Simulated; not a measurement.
# CdHg3O4: a trial structure relaxed, part 3 of 3

Aim: relax a trial structure of CdHg3O4 and see where it ends.

DFT PBE, scalar-relativistic, plane waves, PAW. Earlier steps stand in the parts before.

## Step 4: Relaxation on the finer mesh

The end of the coarse run is made exact in the group found at a tolerance of 0.06 Å and reduced to its primitive cell.

File input.yaml:

```yaml
crystal:
  lattice:
    - [-2.4031717357, 2.4031717357, 5.0673385617]
    - [2.4031717357, -2.4031717357, 5.0673385617]
    - [2.4031717357, 2.4031717357, -5.0673385617]
  atoms:
    - { symbol: Cd, position: [0.0, 0.0, 0.0] }
    - { symbol: Hg, position: [0.75, 0.25, 0.5] }
    - { symbol: Hg, position: [0.25, 0.75, 0.5] }
    - { symbol: Hg, position: [0.5, 0.5, 0.0] }
    - { symbol: O, position: [0.5, 0.0, 0.5] }
    - { symbol: O, position: [0.0, 0.5, 0.5] }
    - { symbol: O, position: [0.2351387798, 0.2351387798, 0.0] }
    - { symbol: O, position: [0.7648612202, 0.7648612202, 0.0] }
basis:
  ecutwfc: 420
kpoints:
  mp_grid: { grid: [12, 12, 12] }
hamiltonian:
  xc: pbe
scf:
  occupations: { method: gaussian, width: 0.1 }
output:
  forces: true
  stress: true
  eigenvalues: true
relax:
  adjacent_minimum: "off"
  f_tol: 0.01
  max_steps: 80
  cell: { stress_tol: 0.05 }
```

Launch:

```
$ dft run input.yaml --threads 1 --pin off --max-ram 2560MiB --backend cpu --events-out ev --progress --plain --runs-dir out
```

Standard output:

```text
Warning: RAYON_NUM_THREADS=1 ignored (pool sized by the plan → 1); use --threads N
Engine: dft, x86_64-unknown-linux-gnu
Pseudopotentials: kind: paw
Pseudopotential: Cd, paw, valence charge 20, recommended cutoff 420 eV (normal), Cd.paw
Pseudopotential: Hg, paw, valence charge 20, recommended cutoff 420 eV (normal), Hg.paw
Pseudopotential: O, paw, valence charge 6, recommended cutoff 420 eV (normal), O.paw
Functional definition: PBE
  parameter kappa = 0.804
  parameter beta = 0.06672455060314922
  exchange = pbe_x(kappa = kappa, mu = beta*pi^2/3)
  correlation = pbe_c(beta = beta)
Crystal: 8 atoms, lattice volume = 117.060 Å³
Basis set: ecut = 420 eV, 2301 PW (Γ), exchange–correlation on 90×90×90 points (8 copies of the dense FFT grid, shifted against one another)
Bands: 63, of which v1, the nominal top of the filled ones, is band 52 counted from 1 (51 counted from 0)
Symmetry: 16 space group operations
Space group: I4/mmm (ITA 139), of the structure as read, at distance tolerance 4.9e-5 Å
k-points: 163 of 1728
Non-local potential: Cd, projectors of the file, l = 0: 3, l = 1: 2, l = 2: 2, l = 3: 1
Non-local potential: Hg, projectors of the file, l = 0: 3, l = 1: 2, l = 2: 2, l = 3: 1
Non-local potential: O, projectors of the file, l = 0: 2, l = 1: 2, l = 2: 1
PAW form: soft (Blöchl's): semilocal exchange-correlation on the pseudo side does not see the compensation charge
PAW one-centre angular grid: Cd, 590 points (default); XC on 64 Gauss nodes
PAW one-centre angular grid: Hg, 590 points (default); XC on 64 Gauss nodes
PAW one-centre angular grid: O, 110 points (default); XC on 64 Gauss nodes
Initial density: superposition of atomic densities (neutral atoms: chi_scale 0, normalization atom), corrected by the library's trained network
Initial wavefunctions: pseudopotential atomic-orbital guess
Functional: x = pbe(κ = 0.804, μ = 0.2195149727645171), c = pbe(β = 0.06672455060314922)
SCF iter   1: F=—  HF=-51957.431018 eV  |F-HF|=—  |Δ(HF+E_count)|=         —  Δρ=2.51e-3  dr2=7.05e-3  ethr=1.77e-3  ⟨swp⟩=5.1  Hψ=33763  notcnv=0  defer=165
preconditioner: auto → Kerker (q_TF=auto, 2.675 Å⁻¹)  [metal: Δε(μ)=0.021 eV  Ē_g=12.172 eV  σ=0.100 eV  W_gap=0.12  n_scr=36 (ndim 8)  ℏωp=29.1 eV  f_vac=0.003  D(μ)=1.75/eV (n_scr^D=10)]
SCF iter   2: F=—  HF=-51957.433087 eV  |F-HF|=—  |Δ(HF+E_count)|=   2.07e-3  Δρ=1.22e-3  dr2=2.04e-3  ethr=6.77e-6  ⟨swp⟩=2.1  Hψ=15453  notcnv=0  defer=228
SCF iter   3: F=—  HF=-51957.433108 eV  |F-HF|=—  |Δ(HF+E_count)|=   2.10e-5  Δρ=2.76e-4  dr2=1.96e-4  ethr=1.96e-6  ⟨swp⟩=1.9  Hψ=10440  notcnv=0  defer=228
SCF iter   4: F=—  HF=-51957.433077 eV  |F-HF|=—  |Δ(HF+E_count)|=   3.17e-5  Δρ=1.13e-4  dr2=2.56e-5  ethr=1.89e-7  ⟨swp⟩=2.1  Hψ=13081  notcnv=0  defer=228
SCF iter   5: F=—  HF=-51957.433041 eV  |F-HF|=—  |Δ(HF+E_count)|=   3.60e-5  Δρ=3.84e-5  dr2=4.71e-6  ethr=2.46e-8  ⟨swp⟩=2.6  Hψ=15223  notcnv=0  defer=228
SCF iter   6: F=—  HF=-51957.433039 eV  |F-HF|=—  |Δ(HF+E_count)|=   1.21e-6  Δρ=1.74e-5  dr2=8.07e-7  ethr=4.53e-9  ⟨swp⟩=2.1  Hψ=13944  notcnv=0  defer=228
SCF iter   7: F=-51957.433039 eV  HF=-51957.433039 eV  |F-HF|=4.17e-8  |Δ(HF+E_count)|=   2.40e-7  Δρ=6.45e-6  dr2=6.12e-8  ethr=9.62e-11  ⟨swp⟩=7.5  Hψ=47193  notcnv=0
SCF 1 converged in 7 iterations: F = -51957.433039 eV  dr2 = 6.12e-8
relax step   1: F+E_penalty+E_count = -51957.43303905 eV  Δ(F+E_penalty+E_count) = +0.000e0 eV  max|allowed force component| = 1.164e-2 eV/Å  Δτ_max = 0.0000 Å  P = -0.009 GPa  Ω = 117.060 Å³  (7 SCF iters, dr2 threshold 1.00e-7 eV, accepted)
Crystal: 8 atoms, lattice volume = 117.083 Å³
Initial density: handed on by an earlier stage of this run
Initial wavefunctions: those handed on with the density
iter 1 solved again at ethr=3.82e-8 eV; its pass at ethr=3.10e-3 eV (dr2=3.97e-5 eV) is discarded
SCF iter   1: F=—  HF=-51957.433075 eV  |F-HF|=—  |Δ(HF+E_count)|=         —  Δρ=2.71e-4  dr2=3.28e-5  ethr=3.82e-8  ⟨swp⟩=2.0  Hψ=38184  notcnv=0
preconditioner: auto → Kerker (q_TF=auto, 2.675 Å⁻¹)  [metal: Δε(μ)=0.022 eV  Ē_g=12.167 eV  σ=0.100 eV  W_gap=0.12  n_scr=36 (ndim 8)  ℏωp=29.1 eV  f_vac=0.002  D(μ)=1.75/eV (n_scr^D=10)]
SCF iter   2: F=—  HF=-51957.433073 eV  |F-HF|=—  |Δ(HF+E_count)|=   1.63e-6  Δρ=1.25e-4  dr2=7.59e-6  ethr=3.15e-8  ⟨swp⟩=2.0  Hψ=11045  notcnv=0
SCF iter   3: F=—  HF=-51957.433050 eV  |F-HF|=—  |Δ(HF+E_count)|=   2.29e-5  Δρ=1.47e-5  dr2=4.04e-7  ethr=7.29e-9  ⟨swp⟩=2.0  Hψ=16071  notcnv=0
SCF iter   4: F=—  HF=-51957.433050 eV  |F-HF|=—  |Δ(HF+E_count)|=   4.86e-8  Δρ=6.51e-6  dr2=8.54e-8  ethr=3.89e-10  ⟨swp⟩=2.3  Hψ=15036  notcnv=0
SCF iter   5: F=—  HF=-51957.433050 eV  |F-HF|=—  |Δ(HF+E_count)|=   2.74e-8  Δρ=2.13e-6  dr2=1.17e-8  ethr=8.22e-11  ⟨swp⟩=2.0  Hψ=17536  notcnv=0
SCF iter   6: F=-51957.433050 eV  HF=-51957.433050 eV  |F-HF|=5.97e-10  |Δ(HF+E_count)|=   3.40e-9  Δρ=9.00e-7  dr2=1.02e-9  ethr=8.15e-12  ⟨swp⟩=4.1  Hψ=30041  notcnv=0
SCF 2 converged in 6 iterations: F = -51957.433050 eV  dr2 = 1.02e-9
relax step   2: F+E_penalty+E_count = -51957.43304992 eV  Δ(F+E_penalty+E_count) = -1.087e-5 eV  max|allowed force component| = 6.361e-3 eV/Å  Δτ_max = 0.0026 Å  P = -0.017 GPa  Ω = 117.083 Å³  energy of the carried Pulay correction = -6.304e-5 eV  (6 SCF iters, dr2 threshold 8.47e-9 eV, accepted)
Crystal: 8 atoms, lattice volume = 116.972 Å³
iter 1 solved again at ethr=3.07e-7 eV; its pass at ethr=3.10e-3 eV (dr2=3.20e-4 eV) is discarded
SCF iter   1: F=—  HF=-51957.433462 eV  |F-HF|=—  |Δ(HF+E_count)|=         —  Δρ=6.84e-4  dr2=2.03e-4  ethr=3.07e-7  ⟨swp⟩=2.0  Hψ=39986  notcnv=0
preconditioner: auto → Kerker (q_TF=auto, 2.675 Å⁻¹)  [metal: Δε(μ)=0.009 eV  Ē_g=12.179 eV  σ=0.100 eV  W_gap=0.05  n_scr=36 (ndim 8)  ℏωp=29.1 eV  f_vac=0.002  D(μ)=1.74/eV (n_scr^D=10)]
SCF iter   2: F=—  HF=-51957.433410 eV  |F-HF|=—  |Δ(HF+E_count)|=   5.19e-5  Δρ=3.18e-4  dr2=5.03e-5  ethr=1.96e-7  ⟨swp⟩=1.9  Hψ=10783  notcnv=0
SCF iter   3: F=—  HF=-51957.433399 eV  |F-HF|=—  |Δ(HF+E_count)|=   1.14e-5  Δρ=4.09e-5  dr2=4.05e-6  ethr=4.83e-8  ⟨swp⟩=2.0  Hψ=16066  notcnv=0
SCF iter   4: F=—  HF=-51957.433385 eV  |F-HF|=—  |Δ(HF+E_count)|=   1.41e-5  Δρ=2.16e-5  dr2=8.64e-7  ethr=3.89e-9  ⟨swp⟩=2.0  Hψ=14694  notcnv=0
SCF iter   5: F=—  HF=-51957.433385 eV  |F-HF|=—  |Δ(HF+E_count)|=   2.78e-7  Δρ=6.96e-6  dr2=1.16e-7  ethr=8.31e-10  ⟨swp⟩=2.0  Hψ=17362  notcnv=0
SCF iter   6: F=—  HF=-51957.433385 eV  |F-HF|=—  |Δ(HF+E_count)|=   3.10e-8  Δρ=2.60e-6  dr2=1.16e-8  ethr=1.11e-10  ⟨swp⟩=2.0  Hψ=15418  notcnv=0
SCF iter   7: F=—  HF=-51957.433385 eV  |F-HF|=—  |Δ(HF+E_count)|=   2.27e-9  Δρ=8.35e-7  dr2=1.62e-9  ethr=1.11e-11  ⟨swp⟩=2.0  Hψ=17273  notcnv=0
SCF iter   8: F=—  HF=-51957.433385 eV  |F-HF|=—  |Δ(HF+E_count)|=  1.46e-10  Δρ=2.91e-7  dr2=1.82e-10  ethr=1.56e-12  ⟨swp⟩=2.0  Hψ=14994  notcnv=0
SCF iter   9: F=-51957.433385 eV  HF=-51957.433385 eV  |F-HF|=1.46e-11  |Δ(HF+E_count)|=  1.46e-11  Δρ=8.52e-8  dr2=1.89e-11  ethr=1.00e-12  ⟨swp⟩=4.1  Hψ=29940  notcnv=0
SCF 3 converged in 9 iterations: F = -51957.433385 eV  dr2 = 1.89e-11
relax step   3: F+E_penalty+E_count = -51957.43338463 eV  Δ(F+E_penalty+E_count) = -3.347e-4 eV  max|allowed force component| = 3.561e-3 eV/Å  Δτ_max = 0.0057 Å  P = +0.145 GPa  Ω = 116.972 Å³  energy of the carried Pulay correction = +2.484e-4 eV  (9 SCF iters, accepted)
[... 11 lines left out ...]
relax step   4: F+E_penalty+E_count = -51957.43286819 eV  Δ(F+E_penalty+E_count) = +5.164e-4 eV  max|allowed force component| = 4.472e-3 eV/Å  Δτ_max = 0.0014 Å  P = -0.049 GPa  Ω = 117.173 Å³  energy of the carried Pulay correction = -3.182e-4 eV  (6 SCF iters, dr2 threshold 5.43e-8 eV, accepted)
[... 11 lines left out ...]
relax step   5: F+E_penalty+E_count = -51957.43304680 eV  Δ(F+E_penalty+E_count) = -1.786e-4 eV  max|allowed force component| = 2.164e-6 eV/Å  Δτ_max = 0.0020 Å  P = +0.001 GPa  Ω = 117.116 Å³  energy of the carried Pulay correction = -1.562e-4 eV  (6 SCF iters, dr2 threshold 7.13e-9 eV, accepted)
Initial wavefunctions: pseudopotential atomic-orbital guess (no wavefunctions were taken with the density)
iter 1 solved again at ethr=1.07e-7 eV; its pass at ethr=3.10e-3 eV (dr2=1.12e-4 eV) is discarded
SCF iter   1: F=—  HF=-51957.433157 eV  |F-HF|=—  |Δ(HF+E_count)|=         —  Δρ=1.21e-4  dr2=3.91e-7  ethr=1.07e-7  ⟨swp⟩=3.0  Hψ=57078  notcnv=0
preconditioner: auto → Kerker (q_TF=auto, 2.675 Å⁻¹)  [metal: Δε(μ)=0.008 eV  Ē_g=12.171 eV  σ=0.100 eV  W_gap=0.05  n_scr=36 (ndim 8)  ℏωp=29.1 eV  f_vac=0.002  D(μ)=1.74/eV (n_scr^D=10)]
SCF iter   2: F=—  HF=-51957.433243 eV  |F-HF|=—  |Δ(HF+E_count)|=   8.62e-5  Δρ=6.16e-5  dr2=1.01e-7  ethr=3.76e-10  ⟨swp⟩=2.0  Hψ=16067  notcnv=0
SCF iter   3: F=—  HF=-51957.433279 eV  |F-HF|=—  |Δ(HF+E_count)|=   3.58e-5  Δρ=7.41e-7  dr2=4.05e-10  ethr=9.74e-11  ⟨swp⟩=2.3  Hψ=14369  notcnv=0
SCF iter   4: F=—  HF=-51957.433279 eV  |F-HF|=—  |Δ(HF+E_count)|=  2.62e-10  Δρ=2.99e-7  dr2=8.35e-11  ethr=1.00e-12  ⟨swp⟩=1.6  Hψ=12315  notcnv=0
iter 5 did not close the SCF: its close was put off for the readings that it lacked (scf_convergence_deferred on its scf_iter line)
SCF iter   5: F=-51957.433279 eV  HF=-51957.433279 eV  |F-HF|=0.00e0  |Δ(HF+E_count)|=  4.37e-11  Δρ=6.19e-8  dr2=7.17e-12  ethr=1.00e-12  ⟨swp⟩=1.0  Hψ=10269  notcnv=0
iter 6 did not close the SCF: its close was put off for the readings that it lacked (scf_convergence_deferred on its scf_iter line)
SCF iter   6: F=-51957.433279 eV  HF=-51957.433279 eV  |F-HF|=1.46e-11  |Δ(HF+E_count)|=  1.46e-11  Δρ=2.67e-8  dr2=1.61e-12  ethr=1.00e-12  ⟨swp⟩=1.0  Hψ=10269  notcnv=0
iter 7 did not close the SCF: its close was put off for the readings that it lacked (scf_convergence_deferred on its scf_iter line)
SCF iter   7: F=-51957.433279 eV  HF=-51957.433279 eV  |F-HF|=0.00e0  |Δ(HF+E_count)|=  1.46e-11  Δρ=6.99e-9  dr2=1.09e-13  ethr=1.00e-12  ⟨swp⟩=1.0  Hψ=10269  notcnv=0
iter 8 did not close the SCF: its close was put off for the readings that it lacked (scf_convergence_deferred on its scf_iter line)
SCF iter   8: F=-51957.433279 eV  HF=-51957.433279 eV  |F-HF|=1.46e-11  |Δ(HF+E_count)|=  1.46e-11  Δρ=2.10e-9  dr2=7.97e-15  ethr=1.00e-12  ⟨swp⟩=1.0  Hψ=10269  notcnv=0
SCF iter   9: F=-51957.433279 eV  HF=-51957.433279 eV  |F-HF|=1.46e-11  |Δ(HF+E_count)|=  1.46e-11  Δρ=6.98e-10  dr2=6.45e-16  ethr=1.00e-12  ⟨swp⟩=1.0  Hψ=21290  notcnv=0
SCF 6 converged in 9 iterations: F = -51957.433279 eV  dr2 = 6.45e-16
relax step   6: F+E_penalty+E_count = -51957.43327861 eV  Δ(F+E_penalty+E_count) = -2.318e-4 eV  max|allowed force component| = 4.013e-5 eV/Å  Δτ_max = 0.0000 Å  P = +0.005 GPa  Ω = 117.116 Å³  stress off target by 3.98e-2 GPa  SCF on the basis re-selected at this cell (its energy is not comparable with the rows above)  (9 SCF iters)
basis re-selected at this cell: Δ(F+E_penalty+E_count) = -2.318e-4 eV, ΔP = +0.004 GPa vs the last step (what re-selecting the basis moved, of the pressure what is left beyond the Pulay correction that the steps carried, after the strain that the cell walked since its last selection, with what the two solves' SCF thresholds leave and, on support functions, any second-order correction that the steps lacked; it is no measure of the basis error at this ecutwfc). This SCF's stress stands 3.98e-2 GPa from its target on what of the cell is left free (relax.cell.stress_tol is 5.00e-2 GPa) and its largest allowed force component is 4.01e-5 eV/Å (relax.f_tol is 1.00e-2 eV/Å): within both
SCF converged after 9 iterations
Free energy (F): -51957.433279 eV
Harris-Foulkes:  -51957.433279 eV  (|F-HF|=1.46e-11)
Internal energy: -51957.424558 eV  (E = F + TS)
E sigma→0 (E₀):  -51957.428918 eV
Entropy (-TS):   -0.008720 eV (-1.090 meV/atom)
Fermi energy:    12.363612 eV
--- Per-component energies (eV) ---
  E_band       = -1509.425427
  E_kinetic    = 3000.601371
  E_local      = -11308.112483  (includes V_loc(G=0)·N_el)
  E_nonlocal   = 454.599228
  E_hartree    = 4862.016422
  E_xc         = -1126.154046
  E_vxc        = -1376.000183  (∫ρ·V_xc dr)
  E_paw        = -34548.652414  (= ΣΔE_a)
  E_vpaw       = -2004.558211  (= ΣTr[D̂ρ^β])
  E_aug_tail   = 0.012007  (compensation charges beyond the density's cutoff)
  E_ewald      = -13291.734643
  E_smearing   = -0.008720  (= −TS)
  E_closure    = -0.000000  (closes the sum)
  Σ components = -51957.433279   (vs F -51957.433279, Δ=0.00e0)
--- Forces (eV/Å), atoms counted from 1 ---
  atom   1  Cd    -0.00000000     0.00000000     0.00000000
  atom   2  Hg     0.00000000     0.00000000     0.00000000
  atom   3  Hg     0.00000000     0.00000000     0.00000000
  atom   4  Hg     0.00000000     0.00000000     0.00000000
  atom   5  O      0.00000000     0.00000000     0.00000000
  atom   6  O      0.00000000     0.00000000     0.00000000
  atom   7  O      0.00000000    -0.00000000    -0.00004013
  atom   8  O     -0.00000000     0.00000000     0.00004013
  max |Σ_I F_I| component: 7.32e-19 eV/Å
--- Stress (GPa, compression-positive) ---
       -0.011999       0.000000       0.000000
        0.000000      -0.011999       0.000000
        0.000000       0.000000       0.039762
  P = ⅓ Tr σ = 0.0053 GPa (0.053 kbar)
--- Band table (eV; the first three rows and the last of 163) ---
  k-point 0: bands = ["-101.1400", "-100.9069", "-100.9066", "-88.3741", "-49.6441", "-49.6387", "-49.6387", "-49.4701", "-49.4701", "-49.4622", "-49.4225", "-49.4225", "-49.4141", "-49.4141", "-49.4077", "-49.4067", "-5.1455", "-4.6430", "-4.5924", "-4.4888", "5.3976", "5.4735", "5.4735", "5.5002", "5.9245", "6.3846", "6.5359", "6.5359", "6.5532", "6.6434", "6.6434", "6.8593", "7.0393", "7.2742", "7.3534", "7.3534", "7.4358", "7.4522", "7.5710", "7.7034", "8.3273", "9.0817", "9.0817", "9.2382", "9.2382", "9.8053", "9.8148", "9.8148", "10.3027", "10.4924", "10.5052", "10.5052", "10.7577", "13.3085", "15.2741", "16.5833", "18.9852", "20.4323", "20.4323", "20.6541", "20.6541", "21.5313", "21.8923"]
  k-point 1: bands = ["-101.1400", "-100.9069", "-100.9066", "-88.3741", "-49.6441", "-49.6387", "-49.6387", "-49.4701", "-49.4701", "-49.4622", "-49.4225", "-49.4219", "-49.4147", "-49.4140", "-49.4076", "-49.4068", "-5.1158", "-4.6280", "-4.5877", "-4.4852", "5.3995", "5.4438", "5.4704", "5.4815", "5.8368", "6.3439", "6.4753", "6.4817", "6.5338", "6.6192", "6.6900", "6.8455", "7.0235", "7.1073", "7.1735", "7.2902", "7.3200", "7.3896", "7.5858", "7.6141", "8.3521", "8.8852", "8.9929", "9.4346", "9.4629", "9.5003", "9.7298", "10.0190", "10.4280", "10.6412", "10.6511", "10.7652", "11.3001", "13.5903", "15.3846", "16.6918", "18.9434", "19.9589", "19.9683", "20.5474", "20.7488", "22.1208", "22.3195"]
  k-point 2: bands = ["-101.1400", "-100.9069", "-100.9066", "-88.3741", "-49.6441", "-49.6388", "-49.6387", "-49.4701", "-49.4701", "-49.4622", "-49.4226", "-49.4202", "-49.4164", "-49.4139", "-49.4076", "-49.4068", "-5.0319", "-4.5878", "-4.5748", "-4.4753", "5.3546", "5.3674", "5.4428", "5.4575", "5.6362", "6.1049", "6.4000", "6.4270", "6.4383", "6.5307", "6.6196", "6.7780", "6.8217", "6.8717", "6.9832", "7.1282", "7.2170", "7.2912", "7.3050", "7.4895", "8.6609", "8.6711", "8.7047", "9.0712", "9.4993", "9.9718", "10.0928", "10.5242", "10.7846", "10.8857", "11.0280", "11.2099", "12.2365", "14.2837", "15.7006", "16.9912", "18.5954", "18.9503", "19.4548", "20.8997", "20.9929", "21.8038", "22.7587"]
  k-point 162: bands = ["-101.1400", "-100.9069", "-100.9066", "-88.3741", "-49.6440", "-49.6387", "-49.6387", "-49.4701", "-49.4701", "-49.4620", "-49.4224", "-49.4224", "-49.4141", "-49.4141", "-49.4080", "-49.4067", "-4.8995", "-4.8061", "-4.6311", "-4.5458", "5.4261", "5.4280", "5.4345", "5.4345", "5.9270", "6.2641", "6.3692", "6.5055", "6.5055", "6.8849", "7.0151", "7.0827", "7.0827", "7.3212", "7.3297", "7.3297", "7.3624", "7.5278", "7.7032", "7.7438", "8.0808", "8.0808", "8.9244", "9.1662", "9.5636", "9.5636", "9.9794", "10.0852", "10.2562", "10.2562", "10.3755", "10.3755", "13.0378", "13.3538", "13.9256", "15.5673", "19.7847", "19.7847", "20.7733", "21.0675", "23.5883", "23.5883", "23.6566"]
--- Relaxed structure (5 steps of the walk, 5 accepted, 1 SCFs on fresh bases) ---
  F+E_penalty+E_count = -51957.43327861 eV   max|allowed force component| = 4.013e-5 eV/Å   (the final SCF, on the basis selected at the relaxed cell)
  cell:  # Å, volume = 117.1158 Å³
    - [-2.400496745306464, 2.400496745306464, 5.081047029222467]
    - [2.400496745306464, -2.400496745306464, 5.081047029222467]
    - [2.400496745306464, 2.400496745306464, -5.081047029222467]
  atoms:
    - { symbol: Cd, position: [-2.6744862201435736e-20, -2.6744862201435742e-20, 5.968154599568277e-36] }
    - { symbol: Hg, position: [0.75, 0.25, 0.5] }
    - { symbol: Hg, position: [0.25, 0.75, 0.5] }
    - { symbol: Hg, position: [0.5, 0.5, 1.450750460272032e-35] }
    - { symbol: O, position: [0.5, -2.6744862201435724e-20, 0.5] }
    - { symbol: O, position: [-2.674486220143573e-20, 0.5, 0.5] }
    - { symbol: O, position: [0.234378788650389, 0.234378788650389, -2.5154390264681357e-35] }
    - { symbol: O, position: [0.7656212113496111, 0.7656212113496111, -4.0998239820278904e-35] }
```

Run time: 13 min. Hardware: 1 thread of Intel Xeon at 2.50GHz (Skylake/Cascade Lake), shared host; peak memory 1 GiB.

Relaxation path:

```csv
step,energy from step 1 (eV/cell),largest force component (eV/Å),pressure (GPa),volume (Å³)
1,0.0000,0.0116,-0.01,117.06
2,0.0000,0.0064,-0.02,117.08
3,-0.0003,0.0036,0.15,116.97
4,0.0002,0.0045,-0.05,117.17
5,0.0000,0.0000,0.00,117.12
6,-0.0002,0.0000,0.01,117.12
```

Step 1 is the start. Step 6 repeats the geometry before it on a plane-wave basis chosen anew for that cell, so its energy need not be comparable with the rows above.

Lengths and angles in the start's conventional setting:

|  | before | after | change |
| --- | --- | --- | --- |
| a (Å) | 4.806 | 4.801 | -0.1 % |
| b (Å) | 4.806 | 4.801 | -0.1 % |
| c (Å) | 10.135 | 10.162 | +0.3 % |
| volume (Å³/atom) | 14.63 | 14.64 | 0.0 % |
| shortest distance (Å) | 2.383 | 2.382 | -0.1 % |
| space group (0.01 Å) | I4/mmm | I4/mmm | same |

Forces and stress were held to the start's 16 operations: a distortion of lower symmetry was not tested.

## Step 5: Outcome

This closing draws on all 3 parts. Changes of volume or cell count from the first structure of part 1.

| quantity | value |
| --- | --- |
| symmetry at the end (tolerance 0.05 Å) | space group I4/mmm (No. 139) |
| conventional cell | a = 4.801 Å, b = 4.801 Å, c = 10.162 Å, α = 90.00°, β = 90.00°, γ = 90.00° |
| volume | 14.64 Å³/atom |
| energy over the elements (uncorrected; H, N, O, F and Cl as molecules) | -0.35 eV/atom |
| gap on the mesh | none (metal) |

The space group I4/mmm (No. 139) is kept, and the volume per atom shrinks by 17.2 % from the first guess. A negative formation energy is needed for stability but isn't enough; other structures and compounds were not set against it here. No finished test with a distortion of lower symmetry is shown, so the end may be a saddle point. The runs treat Hg without spin-orbit coupling.
